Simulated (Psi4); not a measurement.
# GaBH3ClO (SMILES O[B](Cl)[GaH2]): wB97X-V/6-31G(d) (spherical functions)

What is the vertical ionisation energy of GaBH3ClO at wB97X-V/6-31G* (spherical functions)? 

The calculation is run with Psi4 1.11.

## 1. Starting point

GaBH3ClO: 7 atoms, total charge 0, spin state singlet. SMILES: `O[B](Cl)[GaH2]`. The shape is that of a PBE0-D4/def2-TZVP optimisation. This is one conformer, not always the lowest.

Bond lengths: O1–B2 1.344 Å, B2–Cl3 1.789 Å, B2–Ga4 2.095 Å, O1–H5 0.965 Å, Ga4–H6 1.572 Å, Ga4–H7 1.572 Å. Angles: O1–B2–Cl3 118.4°, O1–B2–Ga4 123.4°, Cl3–B2–Ga4 118.3°, B2–O1–H5 114.1°, B2–Ga4–H6 121.3°, B2–Ga4–H7 121.3°, H6–Ga4–H7 117.4°.

## 2. The energy at wB97X-V/6-31G(d) (spherical functions)

bclgah3o.xyz

```xyz
7
BClGaH3O
O     -0.845500    -1.229100     0.927100
B     -0.031900    -0.664900     0.017900
Cl     0.899000    -1.736200    -1.070500
Ga     0.202400     1.406200    -0.190800
H     -0.850900    -2.194300     0.905900
H     -0.691300     2.232500    -1.186100
H      1.318000     2.185900     0.596500
```

job.py

```python
import psi4

psi4.set_memory(2200000000)
psi4.set_num_threads(1)
psi4.core.set_output_file('psi4.out', False)

with open('bclgah3o.xyz') as f:
    atoms = ''.join(f.readlines()[2:])
mol = psi4.geometry('0 1\n' + atoms + 'symmetry c1')

options = {'basis': '6-31G*', 'reference': 'rks', 'puream': True, 'e_convergence': 1e-09, 'd_convergence': 1e-08, 'scf_type': 'pk', 'dft_radial_points': 99, 'dft_spherical_points': 590}
psi4.set_options(options)

e = psi4.energy("WB97X-V", molecule=mol)
print('E =', round(e, 9))
```

On the command line:

```bash
python job.py
```

psi4.out:

```text
[...]
  Running in c1 symmetry.
[...]
  Nuclear repulsion =  275.852652829301860
[...]
  Multiplicity = 1
[...]
  Nalpha       = 32
  Nbeta        = 32
[...]
    Number of basis functions: 84
[...]
   @RKS iter   1: -2484.44893806734945   -2.09072e+00   3.50262e-02 ADIIS/DIIS
[...]
   @RKS iter  14: -2486.41631375571524   -8.64020e-12   5.82604e-09 DIIS
[...]
    Orbital Energies [Eh]
    ---------------------
    Doubly Occupied:
       1A   -372.394075     2A   -101.510718     3A    -45.989884
       4A    -40.738379     5A    -40.734230     6A    -40.733981
       7A    -19.275833     8A     -9.555907     9A     -7.308796
      10A     -7.303678    11A     -7.302631    12A     -6.924692
      13A     -5.627178    14A     -3.917446    15A     -3.905238
      16A     -3.904164    17A     -1.187978    18A     -0.963902
      19A     -0.952025    20A     -0.946751    21A     -0.945932
      22A     -0.941216    23A     -0.939535    24A     -0.705882
      25A     -0.589111    26A     -0.570025    27A     -0.511283
      28A     -0.505402    29A     -0.435564    30A     -0.435378
      31A     -0.399730    32A     -0.364204
[...]
  @RKS Final Energy: -2486.41631375571524
   => Energetics <=
    Nuclear Repulsion Energy =            275.8526528293018600
    One-Electron Energy =               -4006.7718864634807687
    Two-Electron Energy =                1333.6479935334123184
    DFT Exchange-Correlation Energy =     -89.4095025025672498
    Empirical Dispersion Energy =           0.0000000000000000
    VV10 Nonlocal Energy =                  0.2644288476187048
    Total Energy =                      -2486.4163137557152368
[...]
 Multipole Moments:
 ------------------------------------------------------------------------------------
     Multipole            Electronic (a.u.)      Nuclear  (a.u.)        Total (a.u.)
 ------------------------------------------------------------------------------------
 L = 1.  Multiply by 2.5417464519 to convert [e a0] to [Debye]
 Dipole X            :          0.7302594           -1.0240106           -0.2937512
 Dipole Y            :          3.9608130           -4.4198564           -0.4590434
 Dipole Z            :         -0.7189834            1.0399872            0.3210039
 Magnitude           :                                                    0.6324983
[...]
```

On the terminal:

```text
E = -2486.416313756
```

Run time: 2.7 min. Hardware: 1 thread of Intel Xeon Platinum 8259CL at 2.50GHz (Skylake/Cascade Lake), shared host; peak memory 1.1 GiB.

## 3. The doublet cation at the same level

bclgah3o.xyz is that of step 2.

run.py

```python
import numpy as np
from ase.calculators.psi4 import Psi4
from ase.io import read

mol = read('bclgah3o.xyz')
calc = Psi4(atoms=mol, method='wb97x-v', basis='6-31G*', memory='2200MB', num_threads=1, charge=1, multiplicity=2, label='psi4-calc', reference='uks')
calc.psi4.set_options({'puream': True, 'e_convergence': 1e-09, 'd_convergence': 1e-08, 'scf_type': 'pk', 'dft_radial_points': 99, 'dft_spherical_points': 590, 'maxiter': 100})
mol.calc = calc

print(f'energy: {mol.get_potential_energy():.6f} eV')
```

On the command line:

```bash
python run.py
```

psi4-calc.dat:

```text
[...]
  Running in c1 symmetry.
[...]
  Nuclear repulsion =  275.852652829301860
[...]
  Multiplicity = 2
[...]
  Nalpha       = 32
  Nbeta        = 31
[...]
    Number of basis functions: 84
[...]
   @UKS iter   1: -2483.99808809288288   -1.63987e+00   3.51038e-02 ADIIS/DIIS
[...]
   @UKS iter  20: -2486.05002653412294   -6.36646e-12   6.92180e-09 DIIS
[...]
   @S^2 Observed:                7.570674741E-01
[...]
    Orbital Energies [Eh]
    ---------------------
    Alpha Occupied:
       1A   -372.653117     2A   -101.747694     3A    -46.247813
       4A    -40.995576     5A    -40.993896     6A    -40.991484
       7A    -19.495955     8A     -9.790518     9A     -7.546623
      10A     -7.537371    11A     -7.536570    12A     -7.196218
      13A     -5.885532    14A     -4.172826    15A     -4.168691
      16A     -4.160264    17A     -1.405151    18A     -1.211179
      19A     -1.207494    20A     -1.201561    21A     -1.199993
      22A     -1.199621    23A     -1.191606    24A     -0.935734
      25A     -0.832969    26A     -0.798456    27A     -0.732468
      28A     -0.728634    29A     -0.656722    30A     -0.648831
      31A     -0.629415    32A     -0.627164
[...]
  @UKS Final Energy: -2486.05002653412294
   => Energetics <=
    Nuclear Repulsion Energy =            275.8526528293018600
    One-Electron Energy =               -3991.3154215990603007
    Two-Electron Energy =                1318.3885944464168460
    DFT Exchange-Correlation Energy =     -89.2377464030334835
    Empirical Dispersion Energy =           0.0000000000000000
    VV10 Nonlocal Energy =                  0.2618941922520594
    Total Energy =                      -2486.0500265341229351
[...]
 Multipole Moments:
 ------------------------------------------------------------------------------------
     Multipole            Electronic (a.u.)      Nuclear  (a.u.)        Total (a.u.)
 ------------------------------------------------------------------------------------
 L = 1.  Multiply by 2.5417464519 to convert [e a0] to [Debye]
 Dipole X            :          0.7664491           -1.0240106           -0.2575615
 Dipole Y            :          4.2044592           -4.4198564           -0.2153972
 Dipole Z            :         -0.7531373            1.0399872            0.2868499
 Magnitude           :                                                    0.4416070
[...]
```

Standard output:

```text
energy: -67648.866948 eV
```

Wall time 4 min (1 thread of Intel Xeon Platinum 8259CL at 2.50GHz (Skylake/Cascade Lake), shared host); peak memory 1.1 GiB.

## 4. What came out

Level: wB97X-V/6-31G* (spherical functions).

```
                                          quantity           value
                    singlet GaBH3ClO: total energy  -2486.41631 Eh
                   singlet GaBH3ClO: dipole moment          1.61 D
                     singlet GaBH3ClO: HOMO energy        -9.91 eV
                     singlet GaBH3ClO: LUMO energy         0.22 eV
                   singlet GaBH3ClO: HOMO–LUMO gap        10.13 eV
                      doublet cation: total energy  -2486.05003 Eh
doublet cation: HOMO energy (highest over α and β)       -16.58 eV
 doublet cation: LUMO energy (lowest over α and β)       -10.03 eV
                              doublet cation: ⟨S²⟩           0.757
vertical ionisation energy (to the doublet cation)        9.967 eV
```

In words: The vertical ionisation energy comes to 9.97 eV (962 kJ/mol). The negative HOMO energy of the first species, 9.91 eV, lies 0.06 eV below that difference.
